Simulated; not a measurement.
# ScCd: one candidate structure, part 2 of 3

Aim: relax ScCd from this start, zinc blende type (F-43m, No. 216), and see where it ends.

DFT PBE, scalar-relativistic, plane waves, PAW. The steps go on from the part before.

### 3 Coarse relaxation

Changes to input.yaml since step 2:

```diff
@@ -21 +21,6 @@
   eigenvalues: true
+relax:
+  adjacent_minimum: "off"
+  f_tol: 0.04
+  max_steps: 70
+  cell: { stress_tol: 0.4 }
```

Launch:

```console
$ dft run input.yaml --threads 1 --pin off --max-ram 2560MiB --backend cpu --events-out ev --progress --plain --runs-dir out
```

Log:

```text
Warning: RAYON_NUM_THREADS=1 ignored (pool sized by the plan → 1); use --threads N
Engine: dft, aarch64-unknown-linux-gnu
Pseudopotentials: kind: paw
Pseudopotential: Sc, paw, valence charge 11, recommended cutoff 420 eV (normal), Sc.paw
Pseudopotential: Cd, paw, valence charge 20, recommended cutoff 420 eV (normal), Cd.paw
Functional definition: PBE
  parameter kappa = 0.804
  parameter beta = 0.06672455060314922
  exchange = pbe_x(kappa = kappa, mu = beta*pi^2/3)
  correlation = pbe_c(beta = beta)
Crystal: 2 atoms, lattice volume = 46.388 Å³
Basis set: ecut = 420 eV, 893 PW (Γ), exchange–correlation on 54×54×54 points (8 copies of the dense FFT grid, shifted against one another)
Bands: 20, of which v1, the nominal top of the filled ones, is band 16 counted from 1 (15 counted from 0)
Symmetry: 24 space group operations
Space group: F-43m (ITA 216), of the structure as read, at distance tolerance 3.6e-5 Å
k-points: 16 of 216 (time reversal used)
Non-local potential: Sc, projectors of the file, l = 0: 3, l = 1: 2, l = 2: 3, l = 3: 1
Non-local potential: Cd, projectors of the file, l = 0: 3, l = 1: 2, l = 2: 2, l = 3: 1
PAW form: soft (Blöchl's): semilocal exchange-correlation on the pseudo side does not see the compensation charge
PAW one-centre angular grid: Sc, 590 points (default); XC on 64 Gauss nodes
PAW one-centre angular grid: Cd, 590 points (default); XC on 64 Gauss nodes
Initial density: superposition of atomic densities (neutral atoms: chi_scale 0, normalization atom), corrected by the library's trained network
Initial wavefunctions: pseudopotential atomic-orbital guess
Functional: x = pbe(κ = 0.804, μ = 0.2195149727645171), c = pbe(β = 0.06672455060314922)
SCF iter   1: F=—  HF=-10387.354864 eV  |F-HF|=—  |Δ(HF+E_count)|=         —  Δρ=6.26e-3  dr2=3.08e-2  ethr=1.77e-3  ⟨swp⟩=5.2  Hψ=1309  notcnv=0
preconditioner: auto → Kerker (q_TF=auto, 2.551 Å⁻¹)  [metal: Δε(μ)=0.031 eV  Ē_g=9.107 eV  σ=0.100 eV  W_gap=0.17  n_scr=14 (ndim 8)  ℏωp=21.1 eV  f_vac=0.000  D(μ)=2.12/eV (n_scr^D=14)]
SCF iter   2: F=—  HF=-10387.348683 eV  |F-HF|=—  |Δ(HF+E_count)|=   6.18e-3  Δρ=2.47e-3  dr2=5.57e-3  ethr=9.92e-5  ⟨swp⟩=2.0  Hψ=509  notcnv=0  defer=1
SCF iter   3: F=—  HF=-10387.347444 eV  |F-HF|=—  |Δ(HF+E_count)|=   1.24e-3  Δρ=1.01e-3  dr2=8.67e-4  ethr=1.80e-5  ⟨swp⟩=2.0  Hψ=352  notcnv=0  defer=1
SCF iter   4: F=—  HF=-10387.347326 eV  |F-HF|=—  |Δ(HF+E_count)|=   1.18e-4  Δρ=3.50e-4  dr2=9.76e-5  ethr=2.80e-6  ⟨swp⟩=2.0  Hψ=358  notcnv=0  defer=1
SCF iter   5: F=—  HF=-10387.347297 eV  |F-HF|=—  |Δ(HF+E_count)|=   2.95e-5  Δρ=1.69e-4  dr2=1.27e-5  ethr=3.15e-7  ⟨swp⟩=2.2  Hψ=450  notcnv=0  defer=1
SCF iter   6: F=—  HF=-10387.347295 eV  |F-HF|=—  |Δ(HF+E_count)|=   1.57e-6  Δρ=4.32e-5  dr2=6.29e-7  ethr=4.10e-8  ⟨swp⟩=2.9  Hψ=619  notcnv=0  defer=1
SCF iter   7: F=-10387.347295 eV  HF=-10387.347295 eV  |F-HF|=1.80e-8  |Δ(HF+E_count)|=   5.83e-8  Δρ=9.22e-6  dr2=5.67e-8  ethr=3.23e-10  ⟨swp⟩=5.2  Hψ=1334  notcnv=0
SCF 1 converged in 7 iterations: F = -10387.347295 eV  dr2 = 5.67e-8
relax step   1: F+E_penalty+E_count = -10387.34729537 eV  Δ(F+E_penalty+E_count) = +0.000e0 eV  max|allowed force component| = 1.015e-16 eV/Å  Δτ_max = 0.0000 Å  P = +25.940 GPa  Ω = 46.388 Å³  (7 SCF iters, dr2 threshold 1.00e-7 eV, accepted)
Crystal: 2 atoms, lattice volume = 53.508 Å³
Basis set: ecut = 420 eV, 1037 PW (Γ), exchange–correlation on 54×54×54 points (8 copies of the dense FFT grid, shifted against one another)
Initial density: handed on by an earlier stage of this run
Initial wavefunctions: those handed on with the density
iter 1 solved again at ethr=4.63e-4 eV; its pass at ethr=3.10e-3 eV (dr2=1.43e-1 eV) is discarded
SCF iter   1: F=—  HF=-10388.202735 eV  |F-HF|=—  |Δ(HF+E_count)|=         —  Δρ=1.25e-2  dr2=1.49e-1  ethr=4.63e-4  ⟨swp⟩=1.0  Hψ=1728  notcnv=0
preconditioner: auto → Kerker (q_TF=auto, 2.491 Å⁻¹)  [metal: Δε(μ)=0.081 eV  Ē_g=9.094 eV  σ=0.100 eV  W_gap=0.43  n_scr=14 (ndim 8)  ℏωp=19.7 eV  f_vac=0.000  D(μ)=2.63/eV (n_scr^D=26)]
SCF iter   2: F=—  HF=-10388.166702 eV  |F-HF|=—  |Δ(HF+E_count)|=   3.60e-2  Δρ=4.55e-3  dr2=2.04e-2  ethr=4.63e-4  ⟨swp⟩=2.9  Hψ=529  notcnv=0
SCF iter   3: F=—  HF=-10388.160782 eV  |F-HF|=—  |Δ(HF+E_count)|=   5.92e-3  Δρ=1.95e-3  dr2=2.48e-3  ethr=6.59e-5  ⟨swp⟩=1.8  Hψ=375  notcnv=0
SCF iter   4: F=—  HF=-10388.160111 eV  |F-HF|=—  |Δ(HF+E_count)|=   6.71e-4  Δρ=4.97e-4  dr2=9.83e-5  ethr=8.00e-6  ⟨swp⟩=2.0  Hψ=434  notcnv=0
SCF iter   5: F=—  HF=-10388.160103 eV  |F-HF|=—  |Δ(HF+E_count)|=   8.31e-6  Δρ=1.46e-4  dr2=1.52e-5  ethr=3.17e-7  ⟨swp⟩=2.6  Hψ=590  notcnv=0
SCF iter   6: F=—  HF=-10388.160102 eV  |F-HF|=—  |Δ(HF+E_count)|=   1.06e-6  Δρ=6.16e-5  dr2=3.10e-6  ethr=4.90e-8  ⟨swp⟩=2.9  Hψ=509  notcnv=0
SCF iter   7: F=—  HF=-10388.160102 eV  |F-HF|=—  |Δ(HF+E_count)|=   1.52e-7  Δρ=2.14e-5  dr2=3.83e-7  ethr=1.00e-8  ⟨swp⟩=2.1  Hψ=423  notcnv=0
SCF iter   8: F=-10388.160102 eV  HF=-10388.160102 eV  |F-HF|=6.04e-9  |Δ(HF+E_count)|=   8.96e-9  Δρ=4.64e-6  dr2=1.32e-8  ethr=6.45e-10  ⟨swp⟩=5.1  Hψ=1252  notcnv=0
SCF 2 converged in 8 iterations: F = -10388.160102 eV  dr2 = 1.32e-8
relax step   2: F+E_penalty+E_count = -10388.16010192 eV  Δ(F+E_penalty+E_count) = -8.128e-1 eV  max|allowed force component| = 5.493e-17 eV/Å  Δτ_max = 0.0000 Å  P = +12.173 GPa  Ω = 53.508 Å³  energy of the carried Pulay correction = -1.996e-3 eV  (8 SCF iters, dr2 threshold 2.00e-7 eV, accepted)
Crystal: 2 atoms, lattice volume = 61.172 Å³
Basis set: ecut = 420 eV, 1243 PW (Γ), exchange–correlation on 54×54×54 points (8 copies of the dense FFT grid, shifted against one another)
iter 1 solved again at ethr=3.68e-4 eV; its pass at ethr=3.10e-3 eV (dr2=1.14e-1 eV) is discarded
SCF iter   1: F=—  HF=-10388.562046 eV  |F-HF|=—  |Δ(HF+E_count)|=         —  Δρ=1.03e-2  dr2=1.19e-1  ethr=3.68e-4  ⟨swp⟩=1.0  Hψ=1724  notcnv=0
preconditioner: auto → Kerker (q_TF=auto, 2.436 Å⁻¹)  [metal: Δε(μ)=0.049 eV  Ē_g=8.552 eV  σ=0.100 eV  W_gap=0.27  n_scr=14 (ndim 8)  ℏωp=18.4 eV  f_vac=0.000  D(μ)=3.32/eV (n_scr^D=26)]
SCF iter   2: F=—  HF=-10388.534052 eV  |F-HF|=—  |Δ(HF+E_count)|=   2.80e-2  Δρ=3.56e-3  dr2=1.40e-2  ethr=3.68e-4  ⟨swp⟩=3.1  Hψ=514  notcnv=0
SCF iter   3: F=—  HF=-10388.530095 eV  |F-HF|=—  |Δ(HF+E_count)|=   3.96e-3  Δρ=1.70e-3  dr2=2.11e-3  ethr=4.52e-5  ⟨swp⟩=1.8  Hψ=376  notcnv=0
SCF iter   4: F=—  HF=-10388.529447 eV  |F-HF|=—  |Δ(HF+E_count)|=   6.48e-4  Δρ=3.60e-4  dr2=6.08e-5  ethr=6.81e-6  ⟨swp⟩=2.0  Hψ=441  notcnv=0
SCF iter   5: F=—  HF=-10388.529444 eV  |F-HF|=—  |Δ(HF+E_count)|=   3.08e-6  Δρ=1.44e-4  dr2=1.36e-5  ethr=1.96e-7  ⟨swp⟩=2.1  Hψ=528  notcnv=0
SCF iter   6: F=—  HF=-10388.529442 eV  |F-HF|=—  |Δ(HF+E_count)|=   2.24e-6  Δρ=4.43e-5  dr2=2.12e-6  ethr=4.38e-8  ⟨swp⟩=2.1  Hψ=468  notcnv=0
SCF iter   7: F=—  HF=-10388.529442 eV  |F-HF|=—  |Δ(HF+E_count)|=   4.56e-8  Δρ=1.42e-5  dr2=2.37e-7  ethr=6.84e-9  ⟨swp⟩=2.7  Hψ=424  notcnv=0
SCF iter   8: F=-10388.529442 eV  HF=-10388.529442 eV  |F-HF|=1.06e-8  |Δ(HF+E_count)|=   2.17e-8  Δρ=4.99e-6  dr2=1.94e-8  ethr=6.45e-10  ⟨swp⟩=3.2  Hψ=901  notcnv=0
the search or the solves at the SCF's close seem to have found levels that the self-consistency loop had missed (the run counts 1). By its estimate they hold under 1e-12 electrons; where the run keeps them, the occupations were computed again with them
SCF 3 converged in 8 iterations: F = -10388.529442 eV  dr2 = 1.94e-8
relax step   3: F+E_penalty+E_count = -10388.52944192 eV  Δ(F+E_penalty+E_count) = -3.693e-1 eV  max|allowed force component| = 5.573e-17 eV/Å  Δτ_max = 0.0000 Å  P = +4.101 GPa  Ω = 61.172 Å³  energy of the carried Pulay correction = -3.851e-3 eV  (8 SCF iters, dr2 threshold 2.00e-7 eV, accepted)
Crystal: 2 atoms, lattice volume = 66.388 Å³
Basis set: ecut = 420 eV, 1291 PW (Γ), exchange–correlation on 54×54×54 points (8 copies of the dense FFT grid, shifted against one another)
iter 1 solved again at ethr=1.15e-4 eV; its pass at ethr=3.10e-3 eV (dr2=3.56e-2 eV) is discarded
SCF iter   1: F=—  HF=-10388.609750 eV  |F-HF|=—  |Δ(HF+E_count)|=         —  Δρ=5.49e-3  dr2=3.80e-2  ethr=1.15e-4  ⟨swp⟩=1.0  Hψ=1617  notcnv=0
preconditioner: auto → Kerker (q_TF=auto, 2.403 Å⁻¹)  [metal: Δε(μ)=0.028 eV  Ē_g=8.077 eV  σ=0.100 eV  W_gap=0.16  n_scr=14 (ndim 8)  ℏωp=17.7 eV  f_vac=0.000  D(μ)=3.75/eV (n_scr^D=26)]
SCF iter   2: F=—  HF=-10388.601120 eV  |F-HF|=—  |Δ(HF+E_count)|=   8.63e-3  Δρ=1.96e-3  dr2=4.15e-3  ethr=1.15e-4  ⟨swp⟩=2.8  Hψ=511  notcnv=0
SCF iter   3: F=—  HF=-10388.599921 eV  |F-HF|=—  |Δ(HF+E_count)|=   1.20e-3  Δρ=9.35e-4  dr2=7.06e-4  ethr=1.34e-5  ⟨swp⟩=2.1  Hψ=368  notcnv=0
SCF iter   4: F=—  HF=-10388.599691 eV  |F-HF|=—  |Δ(HF+E_count)|=   2.31e-4  Δρ=1.70e-4  dr2=1.68e-5  ethr=2.28e-6  ⟨swp⟩=2.1  Hψ=453  notcnv=0
SCF iter   5: F=—  HF=-10388.599658 eV  |F-HF|=—  |Δ(HF+E_count)|=   3.26e-5  Δρ=7.32e-5  dr2=3.38e-6  ethr=5.43e-8  ⟨swp⟩=2.2  Hψ=577  notcnv=0
SCF iter   6: F=—  HF=-10388.599658 eV  |F-HF|=—  |Δ(HF+E_count)|=   6.21e-7  Δρ=2.04e-5  dr2=5.03e-7  ethr=1.09e-8  ⟨swp⟩=2.6  Hψ=562  notcnv=0
SCF iter   7: F=-10388.599658 eV  HF=-10388.599658 eV  |F-HF|=4.55e-9  |Δ(HF+E_count)|=   4.24e-8  Δρ=7.52e-6  dr2=7.26e-8  ethr=6.45e-10  ⟨swp⟩=5.1  Hψ=1210  notcnv=0
SCF 4 converged in 7 iterations: F = -10388.599658 eV  dr2 = 7.26e-8
relax step   4: F+E_penalty+E_count = -10388.59965759 eV  Δ(F+E_penalty+E_count) = -7.022e-2 eV  max|allowed force component| = 3.383e-17 eV/Å  Δτ_max = 0.0000 Å  P = +0.424 GPa  Ω = 66.388 Å³  energy of the carried Pulay correction = -4.972e-3 eV  (7 SCF iters, dr2 threshold 2.00e-7 eV, accepted)
Crystal: 2 atoms, lattice volume = 67.138 Å³
Basis set: ecut = 420 eV, 1363 PW (Γ), exchange–correlation on 54×54×54 points (8 copies of the dense FFT grid, shifted against one another)
iter 1 solved again at ethr=1.89e-6 eV; its pass at ethr=3.10e-3 eV (dr2=5.85e-4 eV) is discarded
SCF iter   1: F=—  HF=-10388.600586 eV  |F-HF|=—  |Δ(HF+E_count)|=         —  Δρ=6.94e-4  dr2=6.10e-4  ethr=1.89e-6  ⟨swp⟩=2.0  Hψ=1598  notcnv=0
preconditioner: auto → Kerker (q_TF=auto, 2.399 Å⁻¹)  [metal: Δε(μ)=0.038 eV  Ē_g=7.894 eV  σ=0.100 eV  W_gap=0.21  n_scr=14 (ndim 8)  ℏωp=17.6 eV  f_vac=0.000  D(μ)=3.94/eV (n_scr^D=50)]
SCF iter   2: F=—  HF=-10388.600454 eV  |F-HF|=—  |Δ(HF+E_count)|=   1.31e-4  Δρ=2.58e-4  dr2=6.83e-5  ethr=1.89e-6  ⟨swp⟩=2.6  Hψ=444  notcnv=0
SCF iter   3: F=—  HF=-10388.600389 eV  |F-HF|=—  |Δ(HF+E_count)|=   6.53e-5  Δρ=1.19e-4  dr2=1.13e-5  ethr=2.20e-7  ⟨swp⟩=2.2  Hψ=383  notcnv=0
SCF iter   4: F=—  HF=-10388.600385 eV  |F-HF|=—  |Δ(HF+E_count)|=   3.79e-6  Δρ=1.93e-5  dr2=3.29e-7  ethr=3.65e-8  ⟨swp⟩=2.1  Hψ=445  notcnv=0
SCF iter   5: F=-10388.600385 eV  HF=-10388.600385 eV  |F-HF|=4.86e-9  |Δ(HF+E_count)|=   4.60e-8  Δρ=5.76e-6  dr2=3.48e-8  ethr=6.45e-10  ⟨swp⟩=4.2  Hψ=1017  notcnv=0
SCF 5 converged in 5 iterations: F = -10388.600385 eV  dr2 = 3.48e-8
relax step   5: F+E_penalty+E_count = -10388.60038533 eV  Δ(F+E_penalty+E_count) = -7.277e-4 eV  max|allowed force component| = 5.435e-17 eV/Å  Δτ_max = 0.0000 Å  P = -0.047 GPa  Ω = 67.138 Å³  energy of the carried Pulay correction = -5.125e-3 eV  (5 SCF iters, dr2 threshold 2.00e-7 eV, accepted)
Basis set: ecut = 420 eV, 1363 PW (Γ), exchange–correlation on 64×64×64 points (8 copies of the dense FFT grid, shifted against one another)
Initial wavefunctions: pseudopotential atomic-orbital guess (no wavefunctions were taken with the density)
iter 1 solved again at ethr=7.77e-7 eV; its pass at ethr=3.10e-3 eV (dr2=2.41e-4 eV) is discarded
SCF iter   1: F=—  HF=-10388.626575 eV  |F-HF|=—  |Δ(HF+E_count)|=         —  Δρ=1.10e-3  dr2=2.05e-4  ethr=7.77e-7  ⟨swp⟩=2.7  Hψ=1978  notcnv=0
preconditioner: auto → Kerker (q_TF=auto, 2.399 Å⁻¹)  [metal: Δε(μ)=0.037 eV  Ē_g=7.867 eV  σ=0.100 eV  W_gap=0.20  n_scr=14 (ndim 8)  ℏωp=17.6 eV  f_vac=0.000  D(μ)=3.96/eV (n_scr^D=50)]
SCF iter   2: F=—  HF=-10388.626540 eV  |F-HF|=—  |Δ(HF+E_count)|=   3.48e-5  Δρ=4.22e-4  dr2=2.58e-5  ethr=6.61e-7  ⟨swp⟩=2.0  Hψ=528  notcnv=0
SCF iter   3: F=—  HF=-10388.626567 eV  |F-HF|=—  |Δ(HF+E_count)|=   2.74e-5  Δρ=1.68e-4  dr2=7.27e-6  ethr=8.33e-8  ⟨swp⟩=3.0  Hψ=576  notcnv=0
SCF iter   4: F=—  HF=-10388.626578 eV  |F-HF|=—  |Δ(HF+E_count)|=   1.12e-5  Δρ=1.72e-5  dr2=1.12e-7  ethr=2.34e-8  ⟨swp⟩=2.0  Hψ=441  notcnv=0
SCF iter   5: F=—  HF=-10388.626571 eV  |F-HF|=—  |Δ(HF+E_count)|=   7.73e-6  Δρ=6.39e-6  dr2=2.28e-8  ethr=3.61e-10  ⟨swp⟩=2.0  Hψ=517  notcnv=0
SCF iter   6: F=—  HF=-10388.626571 eV  |F-HF|=—  |Δ(HF+E_count)|=  6.11e-10  Δρ=1.35e-6  dr2=2.50e-9  ethr=7.36e-11  ⟨swp⟩=2.9  Hψ=561  notcnv=0
SCF iter   7: F=-10388.626571 eV  HF=-10388.626571 eV  |F-HF|=5.46e-12  |Δ(HF+E_count)|=  1.20e-10  Δρ=4.52e-7  dr2=3.63e-10  ethr=4.13e-12  ⟨swp⟩=3.5  Hψ=897  notcnv=0
SCF 6 converged in 7 iterations: F = -10388.626571 eV  dr2 = 3.63e-10
relax step   6: F+E_penalty+E_count = -10388.62657073 eV  Δ(F+E_penalty+E_count) = -2.619e-2 eV  max|allowed force component| = 4.250e-17 eV/Å  Δτ_max = 0.0000 Å  P = +0.847 GPa  Ω = 67.138 Å³  stress off target by 8.47e-1 GPa  SCF on the basis re-selected at this cell (its energy is not comparable with the rows above)  (7 SCF iters)
basis re-selected at this cell: Δ(F+E_penalty+E_count) = -2.619e-2 eV, ΔP = +0.894 GPa vs the last step (what re-selecting the basis moved, of the pressure what is left beyond the Pulay correction that the steps carried, after the strain that the cell walked since its last selection, with what the two solves' SCF thresholds leave and, on support functions, any second-order correction that the steps lacked; it is no measure of the basis error at this ecutwfc). The dense FFT grid was sized anew with the basis: this SCF ran on 32×32×32 points, the steps before it on 27×27×27, so part of this shift can come from that change (see relax.cell in the input reference). This SCF's stress stands 8.47e-1 GPa from its target on what of the cell is left free (relax.cell.stress_tol is 4.00e-1 GPa) and its largest allowed force component is 4.25e-17 eV/Å (relax.f_tol is 4.00e-2 eV/Å): not within both, so this SCF does not close the relaxation
Crystal: 2 atoms, lattice volume = 68.512 Å³
iter 1 solved again at ethr=6.50e-6 eV; its pass at ethr=3.10e-3 eV (dr2=2.01e-3 eV) is discarded
SCF iter   1: F=—  HF=-10388.631551 eV  |F-HF|=—  |Δ(HF+E_count)|=         —  Δρ=1.28e-3  dr2=2.05e-3  ethr=6.50e-6  ⟨swp⟩=1.7  Hψ=1578  notcnv=0
preconditioner: auto → Kerker (q_TF=auto, 2.391 Å⁻¹)  [metal: Δε(μ)=0.027 eV  Ē_g=7.847 eV  σ=0.100 eV  W_gap=0.15  n_scr=14 (ndim 8)  ℏωp=17.4 eV  f_vac=0.001  D(μ)=4.05/eV (n_scr^D=50)]
SCF iter   2: F=—  HF=-10388.631077 eV  |F-HF|=—  |Δ(HF+E_count)|=   4.74e-4  Δρ=4.10e-4  dr2=1.92e-4  ethr=6.50e-6  ⟨swp⟩=2.8  Hψ=453  notcnv=0
SCF iter   3: F=—  HF=-10388.631027 eV  |F-HF|=—  |Δ(HF+E_count)|=   5.00e-5  Δρ=2.09e-4  dr2=3.84e-5  ethr=6.21e-7  ⟨swp⟩=2.1  Hψ=372  notcnv=0
SCF iter   4: F=—  HF=-10388.631015 eV  |F-HF|=—  |Δ(HF+E_count)|=   1.19e-5  Δρ=3.83e-5  dr2=8.81e-7  ethr=1.24e-7  ⟨swp⟩=2.1  Hψ=453  notcnv=0
SCF iter   5: F=-10388.631015 eV  HF=-10388.631015 eV  |F-HF|=5.86e-8  |Δ(HF+E_count)|=   8.19e-9  Δρ=1.05e-5  dr2=1.20e-7  ethr=6.45e-10  ⟨swp⟩=5.1  Hψ=1215  notcnv=0
SCF 7 converged in 5 iterations: F = -10388.631015 eV  dr2 = 1.20e-7
relax step   7: F+E_penalty+E_count = -10388.63101518 eV  Δ(F+E_penalty+E_count) = -4.444e-3 eV  max|allowed force component| = 4.395e-17 eV/Å  Δτ_max = 0.0000 Å  P = +0.258 GPa  Ω = 68.512 Å³  energy of the carried Pulay correction = -2.473e-4 eV  (5 SCF iters, dr2 threshold 2.00e-7 eV, accepted)
iter 1 solved again at ethr=4.18e-8 eV; its pass at ethr=3.10e-3 eV (dr2=1.30e-5 eV) is discarded
SCF iter   1: F=—  HF=-10388.631230 eV  |F-HF|=—  |Δ(HF+E_count)|=         —  Δρ=3.21e-5  dr2=2.02e-7  ethr=4.18e-8  ⟨swp⟩=3.0  Hψ=2172  notcnv=0
preconditioner: auto → Kerker (q_TF=auto, 2.391 Å⁻¹)  [metal: Δε(μ)=0.033 eV  Ē_g=7.798 eV  σ=0.100 eV  W_gap=0.18  n_scr=14 (ndim 8)  ℏωp=17.4 eV  f_vac=0.001  D(μ)=4.09/eV (n_scr^D=50)]
SCF iter   2: F=—  HF=-10388.631232 eV  |F-HF|=—  |Δ(HF+E_count)|=   2.36e-6  Δρ=1.70e-5  dr2=8.16e-8  ethr=6.52e-10  ⟨swp⟩=2.6  Hψ=487  notcnv=0
SCF iter   3: F=—  HF=-10388.631232 eV  |F-HF|=—  |Δ(HF+E_count)|=   1.58e-7  Δρ=3.62e-6  dr2=1.35e-8  ethr=2.63e-10  ⟨swp⟩=2.8  Hψ=448  notcnv=0
SCF iter   4: F=—  HF=-10388.631232 eV  |F-HF|=—  |Δ(HF+E_count)|=  3.18e-10  Δρ=1.56e-6  dr2=3.49e-9  ethr=4.34e-11  ⟨swp⟩=2.1  Hψ=363  notcnv=0
SCF iter   5: F=-10388.631232 eV  HF=-10388.631232 eV  |F-HF|=4.18e-11  |Δ(HF+E_count)|=  1.04e-10  Δρ=6.21e-7  dr2=2.57e-10  ethr=4.13e-12  ⟨swp⟩=4.0  Hψ=927  notcnv=0
SCF 8 converged in 5 iterations: F = -10388.631232 eV  dr2 = 2.57e-10
relax step   8: F+E_penalty+E_count = -10388.63123203 eV  Δ(F+E_penalty+E_count) = -2.168e-4 eV  max|allowed force component| = 4.395e-17 eV/Å  Δτ_max = 0.0000 Å  P = +0.257 GPa  Ω = 68.512 Å³  stress off target by 2.57e-1 GPa  SCF on the basis re-selected at this cell (its energy is not comparable with the rows above)  (5 SCF iters)
basis re-selected at this cell: Δ(F+E_penalty+E_count) = -2.168e-4 eV, ΔP = -0.002 GPa vs the last step (what re-selecting the basis moved, of the pressure what is left beyond the Pulay correction that the steps carried, after the strain that the cell walked since its last selection, with what the two solves' SCF thresholds leave and, on support functions, any second-order correction that the steps lacked; it is no measure of the basis error at this ecutwfc). This SCF's stress stands 2.57e-1 GPa from its target on what of the cell is left free (relax.cell.stress_tol is 4.00e-1 GPa) and its largest allowed force component is 4.39e-17 eV/Å (relax.f_tol is 4.00e-2 eV/Å): within both
SCF converged after 5 iterations
Free energy (F): -10388.631232 eV
Harris-Foulkes:  -10388.631232 eV  (|F-HF|=4.18e-11)
Internal energy: -10388.610795 eV  (E = F + TS)
E sigma→0 (E₀):  -10388.621014 eV
Entropy (-TS):   -0.020437 eV (-10.218 meV/atom)
Fermi energy:    6.943775 eV
--- Per-component energies (eV) ---
  E_band       = -752.876845
  E_kinetic    = 763.580016
  E_local      = -5193.899735  (includes V_loc(G=0)·N_el)
  E_nonlocal   = 114.276484
  E_hartree    = 2282.294395
  E_xc         = -279.953837
  E_vxc        = -349.261027  (∫ρ·V_xc dr)
  E_paw        = -5036.043318  (= ΣΔE_a)
  E_vpaw       = -652.160533  (= ΣTr[D̂ρ^β])
  E_aug_tail   = 0.000023  (compensation charges beyond the density's cutoff)
  E_ewald      = -3038.864823
  E_smearing   = -0.020437  (= −TS)
  E_closure    = 0.000000  (closes the sum)
  Σ components = -10388.631232   (vs F -10388.631232, Δ=0.00e0)
--- Forces (eV/Å), atoms counted from 1 ---
  atom   1  Sc     0.00000000     0.00000000     0.00000000
  atom   2  Cd     0.00000000     0.00000000    -0.00000000
  max |Σ_I F_I| component: 8.85e-17 eV/Å
--- Stress (GPa, compression-positive) ---
        0.256566       0.000000       0.000000
        0.000000       0.256566      -0.000000
        0.000000      -0.000000       0.256566
  P = ⅓ Tr σ = 0.2566 GPa (2.566 kbar)
--- Band table (eV; the first three rows and the last of 16) ---
  k-point 0: bands = ["-96.1836", "-57.2187", "-57.2187", "-57.2187", "-43.6438", "-22.2645", "-22.2645", "-22.2645", "-2.0820", "-2.0820", "-2.0820", "-2.0193", "-2.0193", "1.2457", "6.9553", "6.9553", "6.9553", "8.1470", "8.1470", "12.9804"]
  k-point 1: bands = ["-96.1836", "-57.2187", "-57.2187", "-57.2187", "-43.6436", "-22.2664", "-22.2647", "-22.2647", "-2.0883", "-2.0811", "-2.0811", "-2.0143", "-2.0143", "1.5378", "6.6381", "7.0349", "7.0349", "8.1054", "8.1054", "11.2311"]
  k-point 2: bands = ["-96.1836", "-57.2188", "-57.2187", "-57.2187", "-43.6433", "-22.2702", "-22.2651", "-22.2651", "-2.1034", "-2.0767", "-2.0767", "-2.0068", "-2.0068", "2.3230", "5.8659", "7.1325", "7.1325", "8.1490", "8.1490", "9.1838"]
  k-point 15: bands = ["-96.1836", "-57.2188", "-57.2187", "-57.2187", "-43.6430", "-22.2712", "-22.2679", "-22.2665", "-2.1224", "-2.0746", "-2.0662", "-2.0223", "-1.9790", "3.6526", "5.7123", "6.9532", "7.2524", "7.9848", "8.2798", "8.3979"]
--- Relaxed structure (6 steps of the walk, 6 accepted, 2 SCFs on fresh bases) ---
  F+E_penalty+E_count = -10388.63123203 eV   max|allowed force component| = 4.395e-17 eV/Å   (the final SCF, on the basis selected at the relaxed cell)
  cell:  # Å, volume = 68.5120 Å³
    - [-6.295748902703479e-33, 3.2477229067390114, 3.2477229067390114]
    - [3.2477229067390114, 1.4506989656926402e-33, 3.2477229067390114]
    - [3.2477229067390114, 3.2477229067390114, 4.8900749139518274e-33]
  atoms:
    - { symbol: Sc, position: [2.5043449637958145e-34, 4.78358026792459e-35, -5.430770539467328e-34] }
    - { symbol: Cd, position: [0.7499999999999999, 0.7499999999999999, 0.7499999999999999] }
```

It took 14 s on 1 thread of Arm Neoverse V2, shared host; peak memory 0.33 GiB.

Relaxation path:

| step | E - E(step 1) (eV/cell) | largest force component (eV/Å) | pressure (GPa) | volume (Å³) |
| --- | --- | --- | --- | --- |
| 1 | 0.0000 | 0.0000 | 25.94 | 46.39 |
| 2 | -0.8128 | 0.0000 | 12.17 | 53.51 |
| 3 | -1.1821 | 0.0000 | 4.10 | 61.17 |
| 4 | -1.2524 | 0.0000 | 0.42 | 66.39 |
| 5 | -1.2531 | 0.0000 | -0.05 | 67.14 |
| 6 | -1.2793 | 0.0000 | 0.85 | 67.14 |
| 7 | -1.2837 | 0.0000 | 0.26 | 68.51 |
| 8 | -1.2839 | 0.0000 | 0.26 | 68.51 |

Step 1 is the start. Steps 6, 8 each repeat the geometry before them on a plane-wave basis chosen anew, so the energy can jump there without any move.

Lengths and angles in the start's conventional setting:

|  | before | after | change |
| --- | --- | --- | --- |
| a (Å) | 5.704 | 6.495 | +13.9 % |
| b (Å) | 5.704 | 6.495 | +13.9 % |
| c (Å) | 5.704 | 6.495 | +13.9 % |
| volume (Å³/atom) | 23.19 | 34.26 | +47.7 % |
| shortest distance (Å) | 2.470 | 2.813 | +13.9 % |
| space group (0.01 Å) | F-43m | F-43m | same |

Forces and stress were held to the start's 24 operations: a distortion of lower symmetry was not tested.

(Part 2 of 3 ends here.)
